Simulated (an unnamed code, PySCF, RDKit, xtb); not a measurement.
# CH3CuOSn: from the formula to a structure

Given the formula CH3CuOSn and nothing else, which arrangement of the atoms is the most stable in the gas at 298.15 K, and what are its properties?

Plan: many cheap relaxations first (GFN2-xTB), then density-functional screening, relaxation at r2SCAN-D4/def2-SVP, vibrations and a final energy. The numbers are computed, not measured.

7 further runs of the same task are left out: 1 for a known fault of the program, 6 set aside as unsound or not needed.

## (1) Candidates

All bonding patterns within simple valence rules are listed by program: one Lewis structure each, at most two rings and one unusual centre or charged pair. O–O, O–halogen and N–halogen bonds and N–N–N chains are not drawn. That gives 86 candidates.

c012 [CuH-][OH+][C]#[SnH]; c030 [OH]/[SnH]=[CH]\[Cu]; c038 [CH3][Cu-][Sn+]=[O]; c042 [CH2]1[O][Cu-][SnH+]1; c064 O[C][SnH2][Cu]; c092 [CH+]=[Sn@H-]([OH])[Cu]; c093 [CH]1=[SnH][OH+][Cu-]1; c097 O=[CH][Cu-][SnH2+]; c117 [CH2]=[Sn+][Cu-][OH]; c126 [Cu][O+]1[CH2][SnH-]1; c141 C=[O+][SnH-][Cu]; c155 [CH]#[Sn][OH+][CuH-]; c176 O=[CH][SnH2][Cu]; c192 O/[CH]=[Sn+]/[CuH-]; c197 [CH][O][SnH2][Cu] (triplet); c215 [CH3][Sn](=[O])[Cu]; c217 [Cu][Sn-]1[CH2][OH+]1; c220 [CH][SnH2][O][Cu] (triplet); c259 [OH][Sn][CH2][Cu] (triplet); c266 O[C@H]([Cu])[SnH]; c271 [Cu][O][CH]=[SnH2]; c292 [CH+]1[O][SnH2][Cu-]1; c311 [CH]#[Sn][Cu-][OH2+]; c312 [CH][O][SnH2][Cu]; c313 [CH3][Sn+]1[O][Cu-]1; c326 [CH2+][Sn@H-](=[O])[Cu]; c339 [CH2]=[Sn]([OH])[Cu]; c340 O[C@@H]1[Cu-][SnH+]1; c345 O[CH2][Sn][Cu]; c354 [CH2]=[Sn]1[OH+][Cu-]1; c362 [Cu][C][O][SnH3]; c368 [CH3][Sn][O][Cu] (triplet); c369 C[O][Sn][Cu] (triplet); c377 [Cu][O][CH2][SnH] (triplet); c378 O[C@H]([Cu])[SnH] (triplet); c386 C[O][Sn][Cu]; c390 [CH][SnH2][O][Cu]; c397 [OH][Sn][CH2][Cu]; c407 [SnH2]=[C]1[OH+][Cu-]1; c409 O[C+]1[Cu-][SnH2]1; and 46 more.

Candidates are built by distance geometry, with a force field where one applies, in up to four conformers (letters a to d). 16 starts with atoms placed at random are added, to find patterns that the rules miss.

## (2) Cheap relaxation of all starts

All 127 starts are relaxed the same way. One of them, c475a (enumerated, embedded by distance geometry and UFF), in full:

The input, start.xyz:

```xyz
7
c475a
C     -2.196464    -2.021124     1.398590
Cu    -2.909298    -4.026198     2.472796
O     -0.914315    -2.324292     1.982114
Sn     0.260456    -0.848229     1.447635
H      0.402710    -0.775418    -0.324290
H      1.860005    -1.100642     2.158407
H     -0.391316     0.660796     2.027597
```

Started as:

```sh
$ xtb start.xyz --gfn 2 --opt --uhf 2
```

Standard output (excerpt; [...] marks lines left out):

```text
* xtb version 6.7.1
[...]
          :  # basis functions                  31          :
[...]
          :  # electrons                        28          :
[...]
          :  Hamiltonian                  GFN2-xTB          :
[...]
          :  net charge                          0          :
          :  unpaired electrons                  2          :
[...]
   *** convergence criteria satisfied after 15 iterations ***
[...]
   *** GEOMETRY OPTIMIZATION CONVERGED AFTER 108 ITERATIONS ***
[...]
   *** convergence criteria satisfied after 4 iterations ***
[...]
         ::                     SUMMARY                     ::
         :::::::::::::::::::::::::::::::::::::::::::::::::::::
         :: total energy             -13.662128788520 Eh    ::
         :: gradient norm              0.000847722130 Eh/a0 ::
         :: HOMO-LUMO gap              0.297942411888 eV    ::
         ::.................................................::
         :: SCC energy               -13.712195924487 Eh    ::
         :: -> isotropic ES            0.004399138312 Eh    ::
         :: -> anisotropic ES          0.004580466792 Eh    ::
         :: -> anisotropic XC         -0.094997988562 Eh    ::
         :: -> dispersion             -0.004587078310 Eh    ::
         :: repulsion energy           0.050067135966 Eh    ::
         :: add. restraining           0.000000000000 Eh    ::
         :: total charge              -0.000000000000 e     ::
         :::::::::::::::::::::::::::::::::::::::::::::::::::::
[...]
        15        0.9969           -0.3190426              -8.6816 (HOMO)
        16        0.0031           -0.3080934              -8.3836 (LUMO)
[...]
          | TOTAL ENERGY              -13.662128788520 Eh   |
          | GRADIENT NORM               0.000847722130 Eh/α |
          | HOMO-LUMO GAP               0.297942411888 eV   |
           -------------------------------------------------
[...]
```

## (3) The minima found

121 of the 127 relaxations converged; 34 ended on a minimum already found. 87 distinct structures remain, the lowest 22 here:

```
label             start           SMILES after     spin  energy (kcal/mol)           note
c126a  drawn and random  [CH2]1[O][CuH][Sn]1 ‡  singlet                0.0  bonds changed
c677b             drawn  [CH]1[O][CuH][SnH]1 ‡  singlet                7.2  bonds changed
c864a             drawn    [CuH][CH][O][SnH] ‡  singlet               11.2  bonds changed
c482a             drawn  [SnH][CH]1[O][CuH]1 ‡  singlet               11.7  bonds changed
c677a             drawn  [SnH][CH]1[O][CuH]1 ‡  singlet               11.8  bonds changed
 c218            random  [CH]1[O][SnH][CuH]1 ‡  singlet               12.1               
c390a             drawn  [SnH][CH]1[O][CuH]1 ‡  singlet               13.4  bonds changed
 c952            random  [CH2]1[CuH][O][Sn]1 ‡  singlet               18.5               
c313a             drawn     [CH3][Sn][O][Cu] ‡  singlet               18.6               
c880a             drawn       [CH3][Sn][O][Cu]  singlet               19.3               
c649a             drawn   [O][C][CuH].[SnH2] ‡  singlet               20.6  loosely bound
 c683            random   [O][C][CuH].[SnH2] ‡  singlet               20.7  loosely bound
c386a             drawn           C[O][Sn][Cu]  singlet               21.0               
c362a             drawn   [O][C][CuH].[SnH2] ‡  singlet               21.1     fell apart
c806a             drawn   [O][C][CuH].[SnH2] ‡  singlet               22.2     fell apart
c822a             drawn   [O][C][CuH].[SnH2] ‡  singlet               22.2     fell apart
c614a             drawn    [CuH][O][C][SnH2] ‡  singlet               25.6               
c710b  drawn and random  [OH][Cu]1[CH2][Sn]1 ‡  singlet               27.2  bonds changed
c038a             drawn     [CH3][Cu][Sn][O] ‡  singlet               27.4               
c447a             drawn   [C][O][CuH].[SnH2] ‡  singlet               31.2  loosely bound
c397a  drawn and random    [OH][Sn][CH2][Cu] ‡  singlet               33.2               
c735a             drawn    [OH][Sn][CH2][Cu] ‡  singlet               33.2
```

‡ marks the bonded skeleton alone, with all bonds drawn single: no Lewis structure was assigned that passes a check against the bond lengths.

GFN2-xTB has no spin polarisation, so it can't rank spin states and is rough for open shells.

## (4) Single points on the low minima

A choice of the minima (the low ones first, few conformers of a pattern, up to a cap) and the lowest that fell apart get a single point at r2SCAN-D4/def2-SVP on the tight-binding geometry, and one at HF/STO-3G for comparison. The lowest singlets are also tried as triplets at the same geometry (label ending in t). The first, c126a:

The input, input.yaml:

```yaml
crystal:
  periodic: [false, false, false]
  atoms:
    - symbol: C
      position_ang: [0.807181, -0.601306, 0.014985]
    - symbol: Cu
      position_ang: [1.152197, -1.461632, 2.535053]
    - symbol: O
      position_ang: [0.241642, -0.449206, 1.320946]
    - symbol: Sn
      position_ang: [2.083057, 0.712296, 1.216459]
    - symbol: H
      position_ang: [1.006864, -1.643557, -0.243861]
    - symbol: H
      position_ang: [0.139672, -0.144174, -0.723462]
    - symbol: H
      position_ang: [1.927478, -2.179793, 3.447133]
basis:
  gaussian: {orbitals: def2-SVP}
hamiltonian: {xc: {name: r2SCAN}, dispersion: d4}
scf: {lower_state_search: "off"}
```

Started as:

```sh
$ dft run input.yaml --threads 2 --pin off --max-ram 4350MiB --events-out events.jsonl --progress --plain --runs-dir runs
```

Standard output (excerpt; [...] marks lines left out):

```text
Warning: RAYON_NUM_THREADS=2 ignored (pool sized by the plan → 2); use --threads N
Functional definition: r2SCAN
  name "r2SCAN"
[...]
1150 factors; their error is unknown
[...]
mean field -53595.83136788 eV, -1969.6104742101 hartree, gradient 8.4e-6 eV, S^2 0.000000; 0 other end points of the search recorded, 0 dependent functions left out
reference -53595.83138536 eV, -1969.6104748526 hartree; 34, 34 occupied and 66, 66 virtual orbitals, 1150 factors
Total energy: -53595.87083843 eV, -1969.6119247262 hartree
Checks for a lower state left out: stability, starts, cluster_reference, orbital_swaps, neighbouring_geometries, increment
```

It took 1.9 s on 2 threads of Arm Neoverse V2, shared host.

Relative energies in kcal/mol, each column from its lowest structure that stays in one piece:

```
 label                 SMILES     spin  GFN2-xTB  HF/STO-3G  r2SCAN-D4/def2-SVP
 c386a           C[O][Sn][Cu]  singlet      21.0       70.4                 0.0
 c313a     [CH3][Sn][O][Cu] ‡  singlet      18.6       17.5                 2.5
 c880a       [CH3][Sn][O][Cu]  singlet      19.3        0.0                 3.8
 c710b  [OH][Cu]1[CH2][Sn]1 ‡  singlet      27.2      111.1                 5.0
 c126a  [CH2]1[O][CuH][Sn]1 ‡  singlet       0.0       69.6                 8.3
 c038a     [CH3][Cu][Sn][O] ‡  singlet      27.4      103.8                17.8
  c218  [CH]1[O][SnH][CuH]1 ‡  singlet      12.1       78.4                19.9
 c677b  [CH]1[O][CuH][SnH]1 ‡  singlet       7.2       96.8                20.6
  c952  [CH2]1[CuH][O][Sn]1 ‡  singlet      18.5       38.6                21.3
c386at           C[O][Sn][Cu]  triplet         –          –                22.7
  c683   [O][C][CuH].[SnH2] ‡  singlet      20.7      116.4                29.0
 c649a   [O][C][CuH].[SnH2] ‡  singlet      20.6      118.6                30.4
 c390a  [SnH][CH]1[O][CuH]1 ‡  singlet      13.4      105.6                33.3
c880at       [CH3][Sn][O][Cu]  triplet         –          –                33.5
c313at     [CH3][Sn][O][Cu] ‡  triplet         –          –                34.3
 c362a   [O][C][CuH].[SnH2] ‡  singlet      21.1      115.9                35.7
 c482a  [SnH][CH]1[O][CuH]1 ‡  singlet      11.7      105.0                39.6
 c677a  [SnH][CH]1[O][CuH]1 ‡  singlet      11.8      115.3                44.9
 c864a    [CuH][CH][O][SnH] ‡  singlet      11.2      114.4                49.8
 c614a    [CuH][O][C][SnH2] ‡  singlet      25.6      197.3                52.7
```

‡ marks the bonded skeleton alone, with all bonds drawn single: no Lewis structure was assigned that passes a check against the bond lengths.

## (5) Patterns that tight binding lost

Some ordinary bonding patterns rearranged or fell apart under GFN2-xTB. Their starts are relaxed at r2SCAN-D4/def2-SVP instead (label ending in r). The first, c030ar:

The input, input.yaml:

```yaml
crystal:
  periodic: [false, false, false]
  atoms:
    - {symbol: C, position_ang: [-0.560063, -0.198567, 2.104245]}
    - {symbol: Cu, position_ang: [-2.679200, 0.554919, 1.469394]}
    - {symbol: O, position_ang: [-0.995595, -3.158588, 0.383933]}
    - {symbol: Sn, position_ang: [0.136308, -1.931020, 1.499329]}
    - {symbol: H, position_ang: [-1.493540, -3.676151, 1.029432]}
    - {symbol: H, position_ang: [1.733886, -2.456603, 2.055895]}
    - {symbol: H, position_ang: [0.043155, 0.399782, 2.684298]}
basis:
  gaussian:
    orbitals: def2-SVP
relax:
  f_tol: 0.01
hamiltonian:
  xc: r2scan
  dispersion: d4
scf:
  lower_state_search: "off"
```

Started as:

```sh
$ dft run input.yaml --threads 2 --pin off --max-ram 4350MiB --events-out events.jsonl --progress --plain --runs-dir runs
```

Standard output (excerpt; [...] marks lines left out):

```text
Warning: RAYON_NUM_THREADS=2 ignored (pool sized by the plan → 2); use --threads N
[...]
[... 2 set-up lines as earlier in the session ...]
[...]
1150 factors; their error is unknown
[...]
mean field -53592.34845801 eV, -1969.4824796334 hartree, gradient 3.7e-6 eV, S^2 0.000000; 0 other end points of the search recorded, 0 dependent functions left out
[...]
reference -53592.34847439 eV, -1969.4824802352 hartree; 34, 34 occupied and 66, 66 virtual orbitals, 1150 factors
[...]
Atom 3 at     0.567772    -1.554332     1.266774 Å, force     0.001731     0.003855    -0.000072 eV/Å
Atom 4 at    -1.433789    -3.388729     0.827230 Å, force    -0.000259    -0.007582    -0.001344 eV/Å
Atom 5 at     1.195618    -2.896234     2.196607 Å, force    -0.000493    -0.001732     0.000864 eV/Å
Atom 6 at    -0.206230     0.878832     2.526060 Å, force    -0.003603    -0.006692     0.000094 eV/Å
Dipole moment:    -0.226572    -0.228621     0.074276 e Å
Checks for a lower state left out: stability, starts, cluster_reference, orbital_swaps, neighbouring_geometries, increment
```

Wall time 74 s (2 threads of Arm Neoverse V2, shared host).

Energies at r2SCAN-D4/def2-SVP after that relaxation, from the lowest structure of the screen (which was not relaxed at this level):

```
 label                     SMILES     spin  energy (kcal/mol)
c030ar      [CH]1[Cu][OH][SnH]1 ‡  singlet               47.1
c426ar  [OH][C]1[Cu]2[H][SnH]12 ‡  singlet               55.8
```

‡ marks the bonded skeleton alone, with all bonds drawn single: no Lewis structure was assigned that passes a check against the bond lengths.

## (6) Third filter: density-functional geometries

6 candidates are relaxed at r2SCAN-D4/def2-SVP (chosen among the lowest in one piece). The first, c386a:

The input, input.yaml:

```yaml
crystal:
  periodic: [false, false, false]
  atoms:
    - symbol: C
      position_ang: [0.103533, -1.288611, 1.461277]
    - symbol: Cu
      position_ang: [3.843349, 0.115061, -0.909266]
    - symbol: O
      position_ang: [1.234503, -0.840916, 0.784043]
    - symbol: Sn
      position_ang: [2.674806, 0.570097, 1.282814]
    - symbol: H
      position_ang: [-0.613769, -0.482568, 1.644434]
    - symbol: H
      position_ang: [-0.385384, -2.040496, 0.835608]
    - symbol: H
      position_ang: [0.354160, -1.756158, 2.418474]
basis:
  gaussian: {orbitals: def2-SVP}
scf: {lower_state_search: "off"}
relax: {f_tol: 0.003}
hamiltonian: {xc: {name: r2SCAN}, dispersion: d4}
```

Started as:

```sh
$ dft run input.yaml --threads 2 --pin off --max-ram 4350MiB --events-out events.jsonl --progress --plain --runs-dir runs
```

Standard output (excerpt; [...] marks lines left out):

```text
Warning: RAYON_NUM_THREADS=2 ignored (pool sized by the plan → 2); use --threads N
[...]
[... 2 set-up lines as earlier in the session ...]
[...]
1150 factors; their error is unknown
[...]
mean field -53596.19586657 eV, -1969.6238692901 hartree, gradient 2.3e-6 eV, S^2 0.000000; 0 other end points of the search recorded, 0 dependent functions left out
[...]
reference -53596.19588090 eV, -1969.6238698166 hartree; 34, 34 occupied and 66, 66 virtual orbitals, 1150 factors
[...]
Atom 3 at     2.161406     0.803065     0.710207 Å, force     0.000232    -0.000192    -0.000196 eV/Å
Atom 4 at    -0.311123    -0.424418     1.966176 Å, force     0.000444    -0.000045     0.000272 eV/Å
Atom 5 at    -0.585138    -1.761504     0.811045 Å, force     0.000247     0.000073     0.000317 eV/Å
Atom 6 at     0.326348    -2.059219     2.310393 Å, force     0.000467     0.000207     0.000042 eV/Å
Dipole moment:     0.135865     0.158105    -0.050355 e Å
Checks for a lower state left out: stability, starts, cluster_reference, orbital_swaps, neighbouring_geometries, increment
```

It took 50 s on 2 threads of Arm Neoverse V2, shared host.

Energy change by step (eV): 0.0000, -0.0732, -0.0812, -0.0830, -0.0833, -0.0833, -0.0833, -0.0837, -0.0840, -0.0801, -0.0857, -0.0880, -0.0907, -0.0991, -0.1201, -0.1206, -0.1162, -0.1234, -0.1235, -0.1236, -0.1236.

After the run. Bond lengths: C1–O3 1.400 Å, Cu2–Sn4 2.460 Å, O3–Sn4 2.025 Å, C1–H5 1.111 Å, C1–H6 1.107 Å, C1–H7 1.107 Å. Angles: C1–O3–Sn4 123.0°, Cu2–Sn4–O3 94.7°, O3–C1–H5 113.9°, O3–C1–H6 110.4°, O3–C1–H7 110.4°, H5–C1–H6 107.4°, H5–C1–H7 107.4°, H6–C1–H7 107.0°.

## (7) The relaxed candidates

```
label     spin  r2SCAN-D4/def2-SVP (kcal/mol)  r2SCAN-D4/def2-SVP, relaxed (kcal/mol)  time                                   note
c710b  singlet                            5.0                                     0.0  63 s  rearranged to [CH2]1[Cu]2[OH][Sn]12 ‡
c386a  singlet                            0.0                                     3.1  50 s                                       
c880a  singlet                            3.8                                     6.6  37 s                  same minimum as c313a
c313a  singlet                            2.5                                     6.6  74 s                                       
c126a  singlet                            8.3                                    10.0  20 s                                       
c038a  singlet                           17.8                                    15.4  26 s
```

‡ marks the bonded skeleton alone, with all bonds drawn single: no Lewis structure was assigned that passes a check against the bond lengths.

c710b: Bond lengths: C1–Cu2 1.931 Å, Cu2–O3 2.015 Å, C1–Sn4 2.161 Å, Cu2–Sn4 2.588 Å, O3–Sn4 2.184 Å, C1–H5 1.102 Å, C1–H6 1.109 Å, O3–H7 0.968 Å. Some angles: C1–Cu2–O3 98.3°, C1–Cu2–Sn4 54.8°, O3–Cu2–Sn4 55.0°, Cu2–C1–Sn4 78.2°, Cu2–O3–Sn4 76.0°, C1–Sn4–Cu2 46.9°, C1–Sn4–O3 86.7°, Cu2–Sn4–O3 49.1°, Cu2–C1–H5 129.8°, Cu2–C1–H6 100.0°.

c386a: Bond lengths: C1–O3 1.400 Å, Cu2–Sn4 2.460 Å, O3–Sn4 2.025 Å, C1–H5 1.111 Å, C1–H6 1.107 Å, C1–H7 1.107 Å. Angles: C1–O3–Sn4 123.0°, Cu2–Sn4–O3 94.7°, O3–C1–H5 113.9°, O3–C1–H6 110.4°, O3–C1–H7 110.4°, H5–C1–H6 107.4°, H5–C1–H7 107.4°, H6–C1–H7 107.0°.

c880a: Bond lengths: Cu2–O3 1.767 Å, C1–Sn4 2.241 Å, O3–Sn4 1.977 Å, C1–H5 1.103 Å, C1–H6 1.107 Å, C1–H7 1.107 Å. Angles: Cu2–O3–Sn4 118.8°, C1–Sn4–O3 93.9°, Sn4–C1–H5 118.2°, Sn4–C1–H6 106.3°, Sn4–C1–H7 106.3°, H5–C1–H6 108.9°, H5–C1–H7 108.9°, H6–C1–H7 107.8°.

c313a: Bond lengths: Cu2–O3 1.767 Å, C1–Sn4 2.241 Å, O3–Sn4 1.977 Å, C1–H5 1.107 Å, C1–H6 1.107 Å, C1–H7 1.103 Å. Angles: Cu2–O3–Sn4 118.8°, C1–Sn4–O3 93.9°, Sn4–C1–H5 106.3°, Sn4–C1–H6 106.3°, Sn4–C1–H7 118.2°, H5–C1–H6 107.8°, H5–C1–H7 108.9°, H6–C1–H7 108.9°.

## (8) Vibrations and thermal terms

The lowest few in one piece go on as finalists (c126a, c038a drop out). Harmonic vibrations at r2SCAN-D4/def2-SVP test each finalist and give the zero-point energy and the thermal terms. The first, c710b:

The input, input.yaml:

```yaml
crystal:
  periodic: [false, false, false]
  atoms:
    - {symbol: C, position_ang: [1.213051, 0.281202, 0.857890]}
    - {symbol: Cu, position_ang: [-0.024088, -0.371949, 2.188275]}
    - {symbol: O, position_ang: [-1.260010, -1.385511, 0.961880]}
    - {symbol: Sn, position_ang: [-0.663943, 0.357276, -0.211065]}
    - {symbol: H, position_ang: [1.803391, 1.211167, 0.840626]}
    - {symbol: H, position_ang: [1.879694, -0.600928, 0.766483]}
    - {symbol: H, position_ang: [-2.207743, -1.579611, 0.929933]}
basis:
  gaussian:
    orbitals: def2-SVP
total_charge: 0
hamiltonian:
  xc: r2scan
  dispersion: d4
scf:
  lower_state_search: off
phonons: {}
```

Started as:

```sh
$ dft run input.yaml --threads 2 --pin off --max-ram 4350MiB --events-out events.jsonl --progress --plain --runs-dir runs
```

Standard output (excerpt; [...] marks lines left out):

```text
Warning: RAYON_NUM_THREADS=2 ignored (pool sized by the plan → 2); use --threads N
[... 2 set-up lines as earlier in the session ...]
[...]
1150 factors; their error is unknown
[...]
mean field -53596.45089331 eV, -1969.6332413501 hartree, gradient 5.1e-6 eV, S^2 0.000000; 0 other end points of the search recorded, 0 dependent functions left out
[...]
reference -53596.45090972 eV, -1969.6332419531 hartree; 34, 34 occupied and 66, 66 virtual orbitals, 1150 factors
[...]
Atom 5 at     1.879694    -0.600928     0.766483 Å, force    -0.001655    -0.000086    -0.000239 eV/Å
Atom 6 at    -2.207743    -1.579611     0.929933 Å, force    -0.000898    -0.000686    -0.000524 eV/Å
Dipole moment:    -0.296077    -0.089924     0.200469 e Å
Vibrations: 141.83 146.19 261.39 355.39 408.52 465.18 502.78 589.08 598.23 703.80 752.39 1313.48 3017.03 3136.05 3803.97 cm⁻¹, zero-point energy 1.003982 eV
Checks for a lower state left out: stability, starts, cluster_reference, orbital_swaps, neighbouring_geometries, increment
```

It took 89 s on 2 threads of Arm Neoverse V2, shared host.

## (9) Thermal terms of the finalists

At 298.15 K and 1 atm, ideal gas, rigid rotor and harmonic oscillator:

```
label                   SMILES     spin  point group  lowest mode (cm⁻¹)  zero-point (kcal/mol)  G − E (kcal/mol)
c710b  [CH2]1[Cu]2[OH][Sn]12 ‡  singlet           C1                 142                   23.2               2.9
c386a             C[O][Sn][Cu]  singlet           Cs                  76                   25.9               5.1
c313a       [CH3][Sn][O][Cu] ‡  singlet           Cs                  63                   23.4               2.1
```

Chiral structures get −RT ln 2 for their mirror image.

‡ marks the bonded skeleton alone, with all bonds drawn single: no Lewis structure was assigned that passes a check against the bond lengths.

(Continued in part 2 of 2.)
